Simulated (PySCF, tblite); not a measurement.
**C₄H₃BrN₃ radical: geometry, infrared bands and EPR parameters**

Aim: predict the infrared bands and EPR parameters of C₄H₃BrN₃ radical (`[CH2]c1ncnc(Br)n1`).

The runs use tblite 0.8.0 and PySCF 2.14.0, with density-fitted response routines of our own; the level of theory stands in each step. All values are computed, except where a source is named. Atoms are numbered from 0 throughout.

**1. The molecule as given**

11 atoms, charge 0, multiplicity 2; geometry from: force field or distance geometry start.

Bonds of the start (Å): C0–C1 1.51, C1–N2 1.34, N2–C3 1.36, C3–N4 1.35, N4–C5 1.34, C5–Br6 1.91, C5–N7 1.37, N7–C1 1.35, C0–H8 1.12, C0–H9 1.10, C3–H10 1.09.

**2. Optimising the geometry with GFN2-xTB**

Job settings and geometry (Å):

```
{"job": {"kind": "relax", "xc": "GFN2-xTB", "basis": "xTB"}, "charge": 0, "multiplicity": 2}
C      2.277500    -0.070700     0.130700
C      0.768900    -0.119700     0.044600
N      0.114800    -1.291800     0.071500
C     -1.236600    -1.371900    -0.007900
N     -1.962200    -0.235700    -0.079000
C     -1.338200     0.945400    -0.105700
Br    -2.236200     2.624700    -0.225900
N      0.029900     1.011400    -0.029200
H      2.623600     0.568000     0.977900
H      2.727200     0.270500    -0.814300
H     -1.763300    -2.327500     0.011200
```

Started as:

```
> OMP_NUM_THREADS=1 python probes_run.py task.json out
```

One launch serves the whole session: the jobs run in the order shown.

Standard output:

```text
step      E/eV     max force
  0    -621.09586    3.342
  1    -621.44961    2.185
  2    -621.65732    1.181
  3    -621.74288    0.853
  4    -621.77059    0.418
  5    -621.78332    0.389
  6    -621.79208    0.324
  7    -621.80211    0.367
  8    -621.81336    0.324
  9    -621.82375    0.424
 10    -621.83600    0.479
 11    -621.85581    0.521
 12    -621.89431    0.749
 13    -621.95414    0.962
 14    -622.04580    1.163
 15    -622.08177    1.596
 16    -622.18258    0.771
 17    -622.22014    0.600
 18    -622.27817    0.704
 19    -622.32094    0.544
 20    -622.36091    0.693
 21    -622.39096    0.558
 22    -622.42162    0.728
 23    -622.46058    0.790
 24    -622.48602    0.499
 25    -622.49822    0.463
 26    -622.50793    0.416
 27    -622.52250    0.283
 28    -622.53683    0.380
 29    -622.54676    0.317
 30    -622.55516    0.236
 31    -622.55997    0.187
 32    -622.56277    0.140
 33    -622.56493    0.110
 34    -622.56639    0.093
 35    -622.56737    0.088
 36    -622.56797    0.105
 37    -622.56857    0.101
 38    -622.56930    0.085
 39    -622.57000    0.072
 40    -622.57052    0.075
 41    -622.57095    0.065
 42    -622.57138    0.072
 43    -622.57181    0.083
 44    -622.57219    0.063
 45    -622.57247    0.033
 46    -622.57267    0.032
 47    -622.57283    0.031
 48    -622.57297    0.026
 49    -622.57306    0.022
 50    -622.57312    0.018
 51    -622.57316    0.017
 52    -622.57319    0.014
 53    -622.57322    0.013
 54    -622.57326    0.016
 55    -622.57330    0.020
 56    -622.57334    0.020
 57    -622.57339    0.018
 58    -622.57343    0.018
 59    -622.57346    0.018
 60    -622.57348    0.015
 61    -622.57349    0.009
```

Relaxation path: (not every step is listed)

| step | energy from step 0 (eV) | largest force (eV/Å) |
| --- | --- | --- |
| 0 | 0.0000 | 3.3419 |
| 1 | -0.3537 | 2.1850 |
| 2 | -0.5615 | 1.1811 |
| 3 | -0.6470 | 0.8527 |
| 4 | -0.6747 | 0.4177 |
| 5 | -0.6875 | 0.3887 |
| 6 | -0.6962 | 0.3241 |
| 7 | -0.7062 | 0.3667 |
| 8 | -0.7175 | 0.3239 |
| 12 | -0.7985 | 0.7486 |
| 16 | -1.0867 | 0.7711 |
| 20 | -1.2650 | 0.6926 |
| 24 | -1.3902 | 0.4991 |
| 28 | -1.4410 | 0.3795 |
| 32 | -1.4669 | 0.1395 |
| 36 | -1.4721 | 0.1049 |
| 40 | -1.4747 | 0.0751 |
| 44 | -1.4763 | 0.0629 |
| 48 | -1.4771 | 0.0258 |
| 52 | -1.4773 | 0.0141 |
| 56 | -1.4775 | 0.0200 |
| 57 | -1.4775 | 0.0184 |
| 58 | -1.4776 | 0.0185 |
| 59 | -1.4776 | 0.0181 |
| 60 | -1.4776 | 0.0149 |
| 61 | -1.4776 | 0.0093 |

Close pairs (by a distance rule), those that changed most:

| bond | before (Å) | after (Å) | change (Å) |
| --- | --- | --- | --- |
| C0–C1 | 1.512 | 1.384 | -0.128 |
| C5–N7 | 1.372 | 1.302 | -0.070 |
| N2–C3 | 1.356 | 1.305 | -0.051 |
| C0–H8 | 1.116 | 1.074 | -0.042 |
| C0–H9 | 1.101 | 1.074 | -0.027 |
| C5–Br6 | 1.908 | 1.883 | -0.025 |
| C3–N4 | 1.350 | 1.331 | -0.019 |
| C1–N2 | 1.343 | 1.358 | +0.015 |

The next job starts from the end point, and lists it.

**3. Harmonic vibrations with GFN2-xTB**

Job settings and geometry (Å):

```
{"job": {"kind": "ir", "xc": "GFN2-xTB", "basis": "xTB"}, "charge": 0, "multiplicity": 2}
C      2.121866     0.111484     0.101819
C      0.744924    -0.005006     0.027436
N      0.181291    -1.234358    -0.094158
C     -1.122194    -1.270319    -0.153171
N     -1.932454    -0.216064    -0.102670
C     -1.299924     0.940823     0.013151
Br    -2.380567     2.481255     0.087914
N     -0.012800     1.122057     0.080377
H      2.570106     1.082173     0.204024
H      2.732042    -0.771143     0.060461
H     -1.596867    -2.238232    -0.251147
```

Standard output:

```text
mode    cm-1     km/mol
  1      78.1      0.00
  2     116.9      0.12
  3     190.9      0.70
  4     289.5      5.68
  5     294.7      6.00
  6     365.2      5.82
  7     448.5      5.37
  8     482.5     32.54
  9     518.6      7.57
 10     663.5     73.04
 11     733.2     44.89
 12     777.8     45.54
 13     899.2      0.84
 14     906.8     13.61
 15     932.3     16.98
 16    1007.9     36.51
 17    1149.6     48.07
 18    1202.9      0.02
 19    1271.6     41.56
 20    1306.4     19.69
 21    1348.0     84.79
 22    1386.8     12.41
 23    1417.5    358.22
 24    1541.0    165.90
 25    3058.4      9.82
 26    3127.0     18.30
 27    3185.6      0.38
```

Which atoms move in the most intense modes:

| cm⁻¹ | km/mol | atoms |
| --- | --- | --- |
| 664 | 73.0 | C3 27 %, C5 21 %, N2 20 %, N7 18 % |
| 733 | 44.9 | C1 33 %, N7 16 %, N2 15 %, C5 15 % |
| 778 | 45.5 | H8 32 %, H9 31 %, C0 26 % |
| 1150 | 48.1 | C5 34 %, H10 34 %, N4 11 % |
| 1272 | 41.6 | H10 41 %, N2 12 %, H8 10 % |
| 1348 | 84.8 | N7 25 %, C5 21 %, N2 19 %, C3 18 % |
| 1418 | 358.2 | C1 32 %, N4 21 %, C3 16 %, N2 11 % |
| 1541 | 165.9 | C5 30 %, C3 27 %, N2 12 %, N7 11 % |

**4. EPR parameters: B3LYP/def2-TZVP-core+pcH-1**

Settings changed since step 3:

```diff
@@ -1,2 +1,2 @@
-{"job": {"kind": "ir", "xc": "GFN2-xTB", "basis": "xTB"}, "charge": 0, "multiplicity": 2}
+{"job": {"kind": "epr", "basis": "pcH-1"}, "charge": 0, "multiplicity": 2}
 C      2.121866     0.111484     0.101819
```

Method: UKS B3LYP, def2-TZVP-core on Br, pcH-1 on C H N, non-relativistic, mean-field spin-orbit, GIAO.

Standard output:

```text
UKS, coarse grid
  cycle   1  E = -2892.54906249  |g| = 1.60e+00
  cycle   2  E = -2892.48230429  |g| = 7.80e-01
  cycle   3  E = -2892.52316812  |g| = 5.54e-01
  cycle   4  E = -2892.63790392  |g| = 1.32e-01
  cycle   5  E = -2892.64325049  |g| = 4.57e-02
  cycle   6  E = -2892.64413566  |g| = 1.37e-02
  cycle   7  E = -2892.64422628  |g| = 4.19e-03
  cycle   8  E = -2892.64424058  |g| = 1.94e-03
  cycle   9  E = -2892.64424578  |g| = 1.81e-03
  cycle  10  E = -2892.64424762  |g| = 6.04e-04
UKS, final grid
  cycle   1  E = -2892.64423129  |g| = 8.14e-04
  cycle   2  E = -2892.64423059  |g| = 1.57e-03
  cycle   3  E = -2892.64423165  |g| = 1.79e-04
  cycle   4  E = -2892.64423168  |g| = 1.01e-04
  cycle   5  E = -2892.64423171  |g| = 6.05e-05
  cycle   6  E = -2892.64423171  |g| = 2.78e-05
E = -2892.64423171 Eh   <S^2> = 0.7698 (exact 0.7500)
g shifts (ppm)      1          2          3
  rmc          -175       -175       -175
  gc             29         -5         37
  oz_so         499        613        721
  total         353        433        583
hyperfine (MHz)  atom isotope    a_iso     a_fc   dipolar eigenvalues
    0   13C      61.03      61.10    -62.36    -61.79    124.15
    1   13C     -42.78     -42.82    -14.15      4.84      9.31
    2   14N       6.10       6.11     -8.16     -7.61     15.77
    3   13C     -15.69     -15.73    -12.62      4.90      7.72
    4   14N       7.58       7.58     -9.01     -8.82     17.83
    5   13C     -18.56     -18.38    -12.80      4.91      7.90
    6  79Br      -5.43      -6.23    -13.99      5.20      8.79
    7   14N       6.66       6.67     -8.58     -7.98     16.57
    8    1H     -50.16     -50.17    -28.85     -1.96     30.82
    9    1H     -50.12     -50.13    -28.95     -1.92     30.87
   10    1H       3.76       3.76     -2.45     -0.18      2.63
```

Wall time 2.5 min (1 thread of Arm Neoverse V2, shared host); peak memory 1.3 GiB.

Principal g values 2.00267, 2.00275, 2.00290; g(iso) = 2.00278, against 2.00232 for a free electron.

Mean a(iso) over the nuclei that a row names, and the largest dipolar term of the row (other rows stand at the frozen geometry):

| nuclei | isotope | a(iso) (MHz) | a(iso) (G, at g = 2.0023) | largest dipolar term (MHz) |
| --- | --- | --- | --- | --- |
| C0 | 13C | 61.0 | 21.8 | 124.2 |
| H8, H9 | 1H | -50.1 | -17.9 | 30.9 |
| C1 | 13C | -42.8 | -15.3 | -14.2 |
| C5 | 13C | -18.6 | -6.6 | -12.8 |
| C3 | 13C | -15.7 | -5.6 | -12.6 |
| N4 | 14N | 7.6 | 2.7 | 17.8 |
| N7 | 14N | 6.7 | 2.4 | 16.6 |
| N2 | 14N | 6.1 | 2.2 | 15.8 |
| Br6 | 79Br | -5.4 | -1.9 | -14.0 |
| H10 | 1H | 3.8 | 1.3 | 2.6 |

Mulliken spin populations:

| atom | value (e) |
| --- | --- |
| C0 | 0.81 |
| C1 | -0.12 |
| N2 | 0.17 |
| C3 | -0.08 |
| N4 | 0.19 |
| C5 | -0.07 |
| Br6 | -0.01 |
| N7 | 0.17 |
| H8 | -0.03 |
| H9 | -0.03 |
| H10 | 0.00 |

In first order the couplings over 0.8 MHz of 1H, 14N, 79Br give 648 distinct lines over 57.5 G, if the averaged nuclei exchange fast; the same motion can average rows kept apart here too.

The fields below are evaluated on a grid from the run's orbitals.

ELF in a plane through or near 11 of the atoms.

Ten even steps from ' ' (0.00) to '@' (1.00):
```
                                                        
                                  ..::::..              
                                ::++****++::..          
                                ==%%%%%%##**++::        
                        ::..    --%%%%--::==****--      
          ::**%%++    --%%%%##....++++++++--##%%**::    
        ..%%@@@@@@::  ==@@@@@@++..++**::--==%%%%**::    
        ::@@@@@@@@**....##--::##**--####++######++..    
          ==##@@##++++--####++%%::++----                
          --++++@@--@@::::##++--==%%%%##++--..          
        **@@@@@@##**##::--**--  --++==::@@@@##..        
      ..%%@@@@@@%%::..++%%##**++**%%**##@@@@##::        
        **@@@@@@--  ::%%====++**@@--++::====--          
          ::--..  ..**@@@@%%**==%%@@@@==                
                  ..**%%%%++..--@@@@@@@@..              
                    ..==--    ..@@@@@@@@++              
                                %%@@@@%%..              
                                                        
                                                        
                                                        
```
The map spans 10.7 Å across and 9.9 Å up, centred on the molecule. Atoms in the plane (x, y in Å): C0 (-2.1, 0.2), C1 (-0.7, 0.0), N2 (-0.3, -1.2), C3 (1.0, -1.3), N4 (1.9, -0.3), C5 (1.4, 0.9), Br6 (2.5, 2.3), N7 (0.1, 1.1), H8 (-2.5, 1.2), H9 (-2.8, -0.6), H10 (1.5, -2.3).

On the surface of density 0.002 e/bohr³ the electrostatic potential runs from -1.31 V near N4 to 1.29 V near H9.

The spin density lies nearest to C0 40 %; N2, N4, N7 about 11 % each; C1 6 % (beta excess).

**5. What came out**

```
                                                                  quantity                  value
                                 strongest single infrared mode (GFN2-xTB)  1418 cm⁻¹, 358 km/mol
                                              zero-point energy (GFN2-xTB)          41.0 kcal/mol
                                                            g(iso) (B3LYP)                2.00278
                                                                      ⟨S²⟩     0.770 (exact 0.75)
                                        largest a(iso) (averaged by class)    13C on C0, 61.0 MHz
potential on the surface of density 0.002 e/bohr³, 1st and 99th percentile     -1.31 V and 1.29 V
```

In words: Relaxing lowered the energy by 1.478 eV in 61 steps; the close pair that moved most is C0–C1, from 1.512 to 1.384 Å. No mode is imaginary among the 27: a minimum at this level. The strongest single mode, at 1418 cm⁻¹, is spread over several atoms, C1, N4, C3, N2 among them. GFN2-xTB is a fitted tight-binding method: band positions and strengths are rough. Its intensities can rank the bands wrongly. Most of the unpaired spin sits on C0 (0.81 e). The isotropic g lies 0.5 ppt above the free-electron value. The hyperfine terms hold no scalar relativity, which the heavier nuclei need. The conformer search found further structures of the same energy, which may be mirror or relabelled copies of this one.
